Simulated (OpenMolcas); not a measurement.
**C2H3Cl2Si (SMILES [H]/[C]=C/[SiH](Cl)Cl), step by step**

We compute the energy (ROHF/ANO-R0), then a single-point energy (CASSCF(3,3)/ANO-R1), then an energy scan (CASPT2(3,3)/ANO-R1), then an energy scan (SC-NEVPT2(3,3)/ANO-R1), then the energy along one coordinate (MC-PDFT[tPBE](3,3)/ANO-R1) of C2H3Cl2Si. 

The results are computed with OpenMolcas 26.06.

### Step 1. The structure to begin with

C2H3Cl2Si: 8 atoms, total charge 0, spin state doublet. As SMILES, `[H]/[C]=C/[SiH](Cl)Cl`. Geometry: relaxed at PBE0-D4/def2-TZVP. This is one conformer, not always the lowest.

Bond lengths: C1–C2 1.302 Å, C2–Si3 1.849 Å, Si3–Cl4 2.046 Å, Si3–Cl5 2.046 Å, C1–H6 1.081 Å, C2–H7 1.096 Å, Si3–H8 1.473 Å. Angles: C1–C2–Si3 119.3°, C2–Si3–Cl4 109.6°, C2–Si3–Cl5 109.6°, Cl4–Si3–Cl5 108.1°, C1–C2–H7 121.6°, Si3–C2–H7 119.1°, C2–C1–H6 140.4°, C2–Si3–H8 111.7°, Cl4–Si3–H8 108.9°, Cl5–Si3–H8 108.9°.

### Step 2. A single-point energy at ROHF/ANO-R0 (sfX2C) (run 1)

geom.xyz reads:

```xyz
8

C     -0.467200     1.549800     0.659300
C     -0.193600     0.279100     0.737900
Si     0.301600    -0.635800    -0.791100
Cl    -1.013100    -2.166600    -1.130900
Cl     2.164100    -1.443500    -0.534600
H     -0.772500     2.376400     1.285600
H     -0.249600    -0.262100     1.689000
H      0.322500     0.245600    -1.971100
```

step1.input reads:

```
* C2H3Cl2Si Hartree-Fock
&GATEWAY
Coord
geom.xyz
Basis
ANO-R0
Group
NoSym
&SEWARD
&SCF
UHF
Spin
2
PrOrbitals
0
&RASSCF
FileOrb
$Project.UnaOrb
Spin
2
Nactel
1 0 0
Inactive
31
Ras2
1
OutOrbitals
Canonical
OrbListing
Nothing
```

Started as:

```console
export MOLCAS_MEM=1860
pymolcas step1.input > step1.log
```

What it wrote, shortened:

```text
--- Start Module: gateway ---
[...]
--- Stop Module: gateway /rc=_RC_ALL_IS_WELL_ ---
[...]
      Basis functions           40
[...]
--- Start Module: scf ---
[...]
       Convergence after  16 Iterations
[...]
::    Total SCF energy                              -1288.3712697557
[...]
      Total spin, S                                     0.6211778683
[...]
--- Stop Module: scf /rc=_RC_ALL_IS_WELL_ ---
--- Start Module: rasscf ---
[...]
      Number of active orbitals                  1
[...]
      Spin quantum number                      0.5
[...]
      Active orbitals                            1
[...]
      Number of CSFs                             1
[...]
      Number of root(s) required                 1
[...]
      Convergence after 10 iterations
[...]
      printout of CI-coefficients larger than  0.05 for root  1
      energy=   -1288.361564
      conf/sym  1     Coeff  Weight
             1  u   1.00000 1.00000
      Natural orbitals and occupation numbers for root  1
      sym 1:   1.000000
      ************************************************************************************************************************
      *                                                    Final results                                                     *
[...]
::    RASSCF root number  1 Total energy:  -1288.36156372
[...]
      Total electronic charge=   63.000000
      Total            charge=   -0.000000
[...]
      Dipole Moment (debye):
      Origin of the operator (angstrom)=    0.3206   -0.9581   -0.5010
                   X= -7.1904E-01               Y=  1.7178E+00               Z=  1.7502E+00           Total=  2.5556E+00
      Quadrupole Moment (debye*angstrom):
[...]
--- Stop Module: rasscf /rc=_RC_ALL_IS_WELL_ ---
[...]
```

Run time: 3.3 s. Hardware: 1 thread of Intel Xeon 6975P-C (Granite Rapids), shared host; peak memory 0.38 GiB.

### Step 3. The energy at CASSCF(3,3)/ANO-R1 (sfX2C, RICD fitting) (run 2)

geom.xyz is that of step 2.

step2.inp reads:

```
&gateway
  coord=geom.xyz
  basis=ANO-R0
  group=NoSym

&seward

&rasscf
  fileorb=$CurrDir/step1.RasOrb
  alter=2
  1 20 31
  1 33 40
  spin=2
  nactel=3 0 0
  inactive=30
  ras2=3
  orblisting=Nothing
>>> COPY $Project.RunFile RUNFIL1
>>> COPY $Project.RasOrb INPORB

&gateway
  coord=geom.xyz
  basis=ANO-R1
  group=NoSym
  ricd

&seward
>>> COPY $Project.RunFile RUNFIL2

&expbas

&rasscf
  fileorb=$Project.ExpOrb
  spin=2
  nactel=3 0 0
  inactive=30
  ras2=3
  orblisting=Nothing
  orbappear=Compact
```

Started as:

```console
export MOLCAS_MEM=1860
pymolcas step2.inp > step2.log
```

What it wrote, shortened:

```text
--- Start Module: gateway ---
[...]
      Basis functions           40
[...]
      Number of active orbitals                  3
[...]
      Spin quantum number                      0.5
[...]
      Active orbitals                            3
[...]
      Number of CSFs                             8
[...]
      Number of root(s) required                 1
[...]
      Convergence after 14 iterations
[...]
      printout of CI-coefficients larger than  0.05 for root  1
      energy=   -1288.370135
      conf/sym  111     Coeff  Weight
             1  2u0   0.99798 0.99597
             8  0u2   0.05552 0.00308
      Natural orbitals and occupation numbers for root  1
      sym 1:   1.992805   1.000008   0.007187
      ************************************************************************************************************************
      *                                                    Final results                                                     *
[...]
::    RASSCF root number  1 Total energy:  -1288.37013507
[...]
      Basis functions           97
[...]
      Convergence after 39 iterations
[...]
::    RASSCF root number  1 Total energy:  -1288.98820242
[...]
      Total electronic charge=   63.000000
      Total            charge=   -0.000000
[...]
```

It took 13 s on 1 thread of Intel Xeon 6975P-C (Granite Rapids), shared host; peak memory 0.38 GiB.

(Continued in part 2 of 4.)
